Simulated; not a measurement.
# PbSe2: how the settings move a single-point run

Question: which choices in the input matter for PbSe2? The cell is built on a prototype (CdCl2 type) and needn't be the phase found in nature.

Program: an electronic-structure code. Level of theory: reference: DFT, PBEsol, plane waves, PAW. These are calculated values, not measurements.

2 further runs of the same task are left out: 2 that didn't finish.

## Step 1: The system as given

It takes space group R-3m (No. 166, trigonal). The conventional cell has a = 4.030 Å, b = 4.030 Å, c = 17.141 Å, α = 90.00°, β = 90.00°, γ = 120.00°. Pb (site symmetry -3m) has 6 Se at 2.86 Å as nearest neighbours. Around Se (site symmetry 3m) lie 3 Pb at 2.86 Å.

Structure file:

```xyz
3
Lattice="2.0150 1.1634 5.7137 -2.0150 1.1634 5.7137 0.0000 -2.3268 5.7137" Properties=species:S:1:pos:R:3 pbc="T T T"
Pb    0.0000    0.0000    0.0000
Se    0.0000    0.0000    4.0500
Se    0.0000    0.0000   13.0911
```

## Step 2: Reference

Contents of input.yaml:

```yaml
crystal:
  lattice:
    - [2.0150468105, 1.1633878185, 5.7137171054]
    - [-2.0150468105, 1.1633878185, 5.7137171054]
    - [0.0, -2.3267756369, 5.7137171054]
  atoms:
    - { symbol: Pb, position: [0.0, 0.0, 0.0] }
    - { symbol: Se, position: [0.2362761241, 0.2362761241, 0.2362761241] }
    - { symbol: Se, position: [0.7637238759, 0.7637238759, 0.7637238759] }
kpoints:
  mp_grid: { grid: [6, 6, 6] }
hamiltonian:
  xc: pbesol
scf:
  occupations: { method: fermi_dirac, width: 0.02 }
  n_extra_bands: 4
output:
  forces: true
  stress: true
  eigenvalues: true
```

Launch:

```
dft run input.yaml --threads 4 --pin off --max-ram 3686MiB --backend cpu --events-out ev --progress --plain --runs-dir out
```

The log of the run, cut to the lines that bear on the results:

```text
Warning: RAYON_NUM_THREADS=4 ignored (pool sized by the plan → 4); use --threads N
[...]
scf.n_extra_bands = 4 over 23 filled bands (N_el = 46.0): the run solves 27 bands
[...]
Pseudopotentials: kind: paw
Pseudopotential: Pb, paw, valence charge 14, recommended cutoff 420 eV (normal), Pb.paw
Pseudopotential: Se, paw, valence charge 16, recommended cutoff 420 eV (normal), Se.paw
Functional definition: PBEsol
[...]
Crystal: 3 atoms, lattice volume = 80.367 Å³
Basis set: ecut = 420 eV, 1585 PW (Γ), FFT grids on a1−a3, a2−a3, a3, exchange–correlation on 54×54×90 points (8 copies of the dense FFT grid, shifted against one another)
Bands: 27, of which v1, the nominal top of the filled ones, is band 23 counted from 1 (22 counted from 0)
Symmetry: 12 space group operations
Space group: R-3m (ITA 166), of the structure as read, at distance tolerance 4.3e-5 Å
k-points: 32 of 216
[...]
SCF iter   1: F=—  HF=-22603.491046 eV  |F-HF|=—  |Δ(HF+E_count)|=         —  Δρ=2.70e-3  dr2=6.17e-3  ethr=1.77e-3  ⟨swp⟩=6.6  Hψ=3632  notcnv=0
[...]
SCF iter   6: F=-22603.488513 eV  HF=-22603.488513 eV  |F-HF|=1.52e-8  |Δ(HF+E_count)|=   2.54e-7  Δρ=8.21e-6  dr2=7.07e-8  ethr=2.17e-10  ⟨swp⟩=3.1  Hψ=3618  notcnv=0
[...]
SCF converged after 6 iterations
Free energy (F): -22603.488513 eV
[...]
E sigma→0 (E₀):  -22603.486583 eV
Entropy (-TS):   -0.003860 eV (-1.287 meV/atom)
Fermi energy:    8.282504 eV
[...]
--- Forces (eV/Å), atoms counted from 1 ---
  atom   1  Pb    -0.00000000     0.00000000     0.00000000
  atom   2  Se     0.00000000    -0.00000000    -0.24502996
  atom   3  Se    -0.00000000     0.00000000     0.24502996
[...]
--- Stress (GPa, compression-positive) ---
       -0.375803       0.000000       0.000000
        0.000000      -0.375803      -0.000000
        0.000000      -0.000000      -0.850910
  P = ⅓ Tr σ = -0.5342 GPa (-5.342 kbar)
--- Band table (eV; the first three rows and the last of 32) ---
  k-point 0: bands = ["-38.9460", "-38.9456", "-38.9411", "-38.9411", "-38.9395", "-38.9395", "-38.9225", "-38.9225", "-38.9222", "-38.9222", "-8.2141", "-8.2141", "-8.1681", "-8.1347", "-8.1347", "-5.5446", "-3.5735", "0.9400", "7.4428", "7.4428", "7.5591", "7.6376", "7.6376", "7.9716", [...]
[...]
```

It took 4.9 s on 4 threads of an x86-64 CPU, shared host; peak memory 0.44 GiB.

## Step 3: Variant: mp_grid.grid [2, 2, 2]

input.yaml: that of step 2 with these lines changed.

```diff
@@ -10,3 +10,3 @@
 kpoints:
-  mp_grid: { grid: [6, 6, 6] }
+  mp_grid: { grid: [2, 2, 2] }
 hamiltonian:
```

Launch:

```
dft run input.yaml --threads 4 --pin off --max-ram 3686MiB --backend cpu --events-out ev --progress --plain --runs-dir out
```

The log of the run, cut to the lines that bear on the results:

```text
Warning: RAYON_NUM_THREADS=4 ignored (pool sized by the plan → 4); use --threads N
[...]
scf.n_extra_bands = 4 over 23 filled bands (N_el = 46.0): the run solves 27 bands
[...]
Pseudopotentials: kind: paw
Pseudopotential: Pb, paw, valence charge 14, recommended cutoff 420 eV (normal), Pb.paw
Pseudopotential: Se, paw, valence charge 16, recommended cutoff 420 eV (normal), Se.paw
Functional definition: PBEsol
[...]
Crystal: 3 atoms, lattice volume = 80.367 Å³
Basis set: ecut = 420 eV, 1585 PW (Γ), FFT grids on a1−a3, a2−a3, a3, exchange–correlation on 54×54×90 points (8 copies of the dense FFT grid, shifted against one another)
Bands: 27, of which v1, the nominal top of the filled ones, is band 23 counted from 1 (22 counted from 0)
Symmetry: 12 space group operations
Space group: R-3m (ITA 166), of the structure as read, at distance tolerance 4.3e-5 Å
k-points: 4 of 8
[...]
SCF iter   1: F=—  HF=-22602.735775 eV  |F-HF|=—  |Δ(HF+E_count)|=         —  Δρ=1.08e-2  dr2=6.77e-2  ethr=1.77e-3  ⟨swp⟩=7.0  Hψ=458  notcnv=0
[...]
SCF iter   7: F=-22602.717772 eV  HF=-22602.717772 eV  |F-HF|=2.48e-8  |Δ(HF+E_count)|=   1.14e-7  Δρ=6.34e-6  dr2=2.78e-8  ethr=2.17e-10  ⟨swp⟩=7.0  Hψ=483  notcnv=0
[...]
SCF converged after 7 iterations
Free energy (F): -22602.717772 eV
[...]
E sigma→0 (E₀):  -22602.712950 eV
Entropy (-TS):   -0.009645 eV (-3.215 meV/atom)
Fermi energy:    8.316882 eV
[...]
--- Forces (eV/Å), atoms counted from 1 ---
  atom   1  Pb     0.00000000    -0.00000000    -0.00000000
  atom   2  Se     0.00000000    -0.00000000    -1.04341112
  atom   3  Se    -0.00000000     0.00000000     1.04341112
[...]
--- Stress (GPa, compression-positive) ---
        8.268168       0.000000       0.000000
        0.000000       8.268168      -0.000000
        0.000000      -0.000000      -5.187859
  P = ⅓ Tr σ = 3.7828 GPa (37.828 kbar)
--- Band table (eV) ---
[... band rows left out ...]
[...]
```

Wall time 2.6 s (4 threads of an x86-64 CPU, shared host); peak memory 0.36 GiB.

Changing the k-point mesh moves the energy by +256.9 meV/atom, and the pressure goes from -0.5 to 3.8 GPa and the largest force goes from 0.25 to 1.04 eV/Å. Sampling errors of the energy have no fixed sign. Cost: 7 SCF cycles against 6, 2.6 s against 4.9 s.

## Step 4: Changed: n_extra_bands 24

input.yaml: that of step 2 with these lines changed.

```diff
@@ -15,3 +15,3 @@
   occupations: { method: fermi_dirac, width: 0.02 }
-  n_extra_bands: 4
+  n_extra_bands: 24
 output:
```

Launch:

```
dft run input.yaml --threads 4 --pin off --max-ram 3686MiB --backend cpu --events-out ev --progress --plain --runs-dir out
```

The log of the run, cut to the lines that bear on the results:

```text
Warning: RAYON_NUM_THREADS=4 ignored (pool sized by the plan → 4); use --threads N
[...]
scf.n_extra_bands = 24 over 23 filled bands (N_el = 46.0): the run solves 47 bands
[...]
Pseudopotentials: kind: paw
Pseudopotential: Pb, paw, valence charge 14, recommended cutoff 420 eV (normal), Pb.paw
Pseudopotential: Se, paw, valence charge 16, recommended cutoff 420 eV (normal), Se.paw
Functional definition: PBEsol
[...]
Crystal: 3 atoms, lattice volume = 80.367 Å³
Basis set: ecut = 420 eV, 1585 PW (Γ), FFT grids on a1−a3, a2−a3, a3, exchange–correlation on 54×54×90 points (8 copies of the dense FFT grid, shifted against one another)
Bands: 47, of which v1, the nominal top of the filled ones, is band 23 counted from 1 (22 counted from 0)
Symmetry: 12 space group operations
Space group: R-3m (ITA 166), of the structure as read, at distance tolerance 4.3e-5 Å
k-points: 32 of 216
[...]
SCF iter   1: F=—  HF=-22603.490910 eV  |F-HF|=—  |Δ(HF+E_count)|=         —  Δρ=2.64e-3  dr2=5.96e-3  ethr=1.77e-3  ⟨swp⟩=6.2  Hψ=7052  notcnv=0  defer=420
[...]
SCF iter   6: F=-22603.488513 eV  HF=-22603.488513 eV  |F-HF|=1.87e-8  |Δ(HF+E_count)|=   2.18e-8  Δρ=7.66e-6  dr2=5.06e-8  ethr=2.17e-10  ⟨swp⟩=13.7  Hψ=10378  notcnv=0
[...]
SCF converged after 6 iterations
Free energy (F): -22603.488513 eV
[...]
E sigma→0 (E₀):  -22603.486583 eV
Entropy (-TS):   -0.003860 eV (-1.287 meV/atom)
Fermi energy:    8.282465 eV
[...]
--- Forces (eV/Å), atoms counted from 1 ---
  atom   1  Pb    -0.00000000     0.00000000     0.00000000
  atom   2  Se     0.00000000    -0.00000000    -0.24499469
  atom   3  Se    -0.00000000     0.00000000     0.24499469
[...]
--- Stress (GPa, compression-positive) ---
       -0.375812       0.000000       0.000000
        0.000000      -0.375812      -0.000000
        0.000000      -0.000000      -0.850951
  P = ⅓ Tr σ = -0.5342 GPa (-5.342 kbar)
--- Band table (eV; the first three rows and the last of 32) ---
[...]
```

Run time: 6.3 s. Hardware: 4 threads of an x86-64 CPU, shared host; peak memory 0.47 GiB.

Energy and cycle count are those of the reference, so the change (band count) left the result and the number of cycles as they were.

## Step 5: Changed: ecutwfc 200

input.yaml: that of step 2 with these lines changed.

```diff
@@ -20 +20,3 @@
   eigenvalues: true
+basis:
+  ecutwfc: 200
```

Launch:

```
dft run input.yaml --threads 4 --pin off --max-ram 3686MiB --backend cpu --events-out ev --progress --plain --runs-dir out
```

The log of the run, cut to the lines that bear on the results:

```text
Warning: basis.ecutwfc = 200 eV is below the records' recommended 420 eV, and the density's cutoff is lower with it unless basis.ecutrho_ratio is high enough to keep the records' density cutoff: compare with a run at a higher cutoff
Warning: RAYON_NUM_THREADS=4 ignored (pool sized by the plan → 4); use --threads N
[...]
scf.n_extra_bands = 4 over 23 filled bands (N_el = 46.0): the run solves 27 bands
[...]
Pseudopotentials: kind: paw
Pseudopotential: Pb, paw, valence charge 14, recommended cutoff 420 eV (normal), Pb.paw
Pseudopotential: Se, paw, valence charge 16, recommended cutoff 420 eV (normal), Se.paw
Functional definition: PBEsol
[...]
Crystal: 3 atoms, lattice volume = 80.367 Å³
Basis set: ecut = 200 eV, 529 PW (Γ), FFT grids on a1−a3, a2−a3, a3, exchange–correlation on 40×40×60 points (8 copies of the dense FFT grid, shifted against one another)
Bands: 27, of which v1, the nominal top of the filled ones, is band 23 counted from 1 (22 counted from 0)
Symmetry: 12 space group operations
Space group: R-3m (ITA 166), of the structure as read, at distance tolerance 4.3e-5 Å
k-points: 32 of 216
[...]
SCF iter   1: F=—  HF=-22593.861774 eV  |F-HF|=—  |Δ(HF+E_count)|=         —  Δρ=4.43e-2  dr2=8.48e-1  ethr=1.77e-3  ⟨swp⟩=5.9  Hψ=3393  notcnv=0
[...]
SCF iter   8: F=-22592.284947 eV  HF=-22592.284947 eV  |F-HF|=1.31e-9  |Δ(HF+E_count)|=   3.04e-8  Δρ=1.91e-6  dr2=5.55e-9  ethr=2.17e-10  ⟨swp⟩=4.0  Hψ=2627  notcnv=0
[...]
SCF converged after 8 iterations
Free energy (F): -22592.284947 eV
[...]
E sigma→0 (E₀):  -22592.282463 eV
Entropy (-TS):   -0.004967 eV (-1.656 meV/atom)
Fermi energy:    8.181787 eV
[...]
--- Forces (eV/Å), atoms counted from 1 ---
  atom   1  Pb    -0.00000000     0.00000000     0.00000000
  atom   2  Se     0.00000000    -0.00000000    -0.38075373
  atom   3  Se    -0.00000000     0.00000000     0.38075373
[...]
--- Stress (GPa, compression-positive) ---
       -0.158472       0.000000       0.000000
        0.000000      -0.158472      -0.000000
        0.000000      -0.000000      -0.623414
  P = ⅓ Tr σ = -0.3135 GPa (-3.135 kbar)
--- Band table (eV; the first three rows and the last of 32) ---
[... band rows left out ...]
[...]
```

It took 4.4 s on 4 threads of an x86-64 CPU, shared host; peak memory 0.35 GiB.

Changing the cutoff moves the energy by +3.73 eV/atom, and the largest force goes from 0.25 to 0.38 eV/Å. The lower cutoff gives the higher energy: the smaller basis describes the state less well. The log warns that the cutoff is under what these potentials recommend, so the shift is basis error.

(Continued in part 2 of 2.)
